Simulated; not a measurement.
# Ti3S2: one candidate structure

Aim: relax Ti3S2 from this start, anti-corundum type (R-3c, No. 167), and see where it ends.

Program: an electronic-structure code. Level of theory: DFT PBE, scalar-relativistic, plane waves, PAW. These are calculated values, not measurements.

1 further run of the same task is left out (it didn't finish).

**1. Starting point**

The structure is trigonal, space group R-3c (No. 167). Conventional cell: a = 6.049 Å, b = 6.049 Å, c = 16.515 Å, α = 90.00°, β = 90.00°, γ = 120.00°. Ti (site symmetry 2) is surrounded by 4 S at 2.36 to 2.51 Å. S (site symmetry 3) is surrounded by 6 Ti at 2.36 to 2.51 Å.

Structure file:

```xyz
10
Lattice="3.0246 1.7462 5.5051 -3.0246 1.7462 5.5051 0.0000 -3.4925 5.5051" Properties=species:S:1:pos:R:3 pbc="T T T"
Ti   -1.1720   -1.7462    6.8814
Ti    2.0983   -0.1419    6.8814
Ti   -0.9263    1.8881    6.8814
Ti    1.1720    1.7462    9.6340
Ti   -2.0983    0.1419    9.6340
Ti    0.9263   -1.8881    9.6340
S     0.0000    0.0000   14.0741
S     0.0000    0.0000   10.6990
S     0.0000    0.0000    2.4413
S     0.0000    0.0000    5.8164
```

**2. A first look at the start**

The input, input.yaml:

```yaml
crystal:
  lattice:
    - [3.0245544148, 1.7462273056, 5.5051432342]
    - [-3.0245544148, 1.7462273056, 5.5051432342]
    - [0.0, -3.4924546112, 5.5051432342]
  atoms:
    - { symbol: Ti, position: [0.05625, 0.44375, 0.75], spin: 1.0 }
    - { symbol: Ti, position: [0.75, 0.05625, 0.44375], spin: 1.0 }
    - { symbol: Ti, position: [0.44375, 0.75, 0.05625], spin: 1.0 }
    - { symbol: Ti, position: [0.94375, 0.55625, 0.25], spin: 1.0 }
    - { symbol: Ti, position: [0.25, 0.94375, 0.55625], spin: 1.0 }
    - { symbol: Ti, position: [0.55625, 0.25, 0.94375], spin: 1.0 }
    - { symbol: S, position: [0.85218, 0.85218, 0.85218] }
    - { symbol: S, position: [0.64782, 0.64782, 0.64782] }
    - { symbol: S, position: [0.14782, 0.14782, 0.14782] }
    - { symbol: S, position: [0.35218, 0.35218, 0.35218] }
basis:
  ecutwfc: 420
kpoints:
  mp_grid: { grid: [6, 6, 6] }
hamiltonian:
  xc: pbe
scf:
  occupations: { method: gaussian, width: 0.1 }
  lower_state_search: "off"
output:
  forces: true
  stress: true
  eigenvalues: true
  populations: true
magnetization:
  spin_polarized: true
```

Launch:

```
$ dft run input.yaml --threads 1 --pin off --max-ram 2560MiB --backend cpu --events-out ev --progress --plain --runs-dir out
```

What it wrote, cut to the lines that bear on the results:

```text
[...]
SCF converged after 17 iterations
Magnetization: 0.0000 μB (48.0000 up, 48.0000 down)
Absolute magnetization: 0.0000 μB (∫|ρ↑−ρ↓|, with the PAW one-centre terms)
Spin contamination: 0.0000 ħ² per cell (⟨S²⟩ above its minimum at these occupations)
[...]
Free energy (F): -18615.997535 eV
[...]
E sigma→0 (E₀):  -18615.974929 eV
Entropy (-TS):   -0.045212 eV (-4.521 meV/atom)
Fermi energy:    11.888884 eV
[...]
--- Forces (eV/Å), atoms counted from 1 ---
  atom   1  Ti    -0.34149289     0.00000000     0.00000000
  atom   2  Ti     0.17074644    -0.29574152     0.00000000
  atom   3  Ti     0.17074644     0.29574152     0.00000000
[...]
  atom   8  S     -0.00000000     0.00000000     0.79295218
[...]
--- Stress (GPa, compression-positive) ---
       -4.877266       0.000000       0.000000
       -0.000000      -4.877266       0.000000
        0.000000      -0.000000      -7.224280
  P = ⅓ Tr σ = -5.6596 GPa (-56.596 kbar)
--- Band table (eV; the first three rows and the last of 64) ---
[...]
--- Löwdin populations: 10 sites ---
  site symbol       q [e]    m [muB]
     0     Ti     11.6469     0.0000
     1     Ti     11.6469     0.0000
     2     Ti     11.6469     0.0000
     3     Ti     11.6469     0.0000
     4     Ti     11.6469     0.0000
     5     Ti     11.6469     0.0000
     6      S      6.2061    -0.0000
     7      S      6.2061    -0.0000
     8      S      6.2061    -0.0000
     9      S      6.2061    -0.0000
  spilling = 0.013480 (of n_electrons = 96.000000)
```

Run time: 1.9 min. Hardware: 1 thread of Arm Neoverse V1, shared host; peak memory 0.78 GiB.

By site:

| atom | Löwdin electrons |
| --- | --- |
| Ti1 | 11.65 |
| Ti2 | 11.65 |
| Ti3 | 11.65 |
| Ti4 | 11.65 |
| Ti5 | 11.65 |
| Ti6 | 11.65 |
| S7 | 6.21 |
| S8 | 6.21 |
| S9 | 6.21 |
| S10 | 6.21 |

The Löwdin counts miss 1.29 of the 96 electrons, which the atomic orbitals do not span, so they are no charges.

Read-out: pressure -5.7 GPa, largest force 0.79 eV/Å, gap on this mesh none (metal). With stress or forces this large, a rough relaxation on a coarse mesh goes ahead of the careful one.

[end of part 1 of 4]
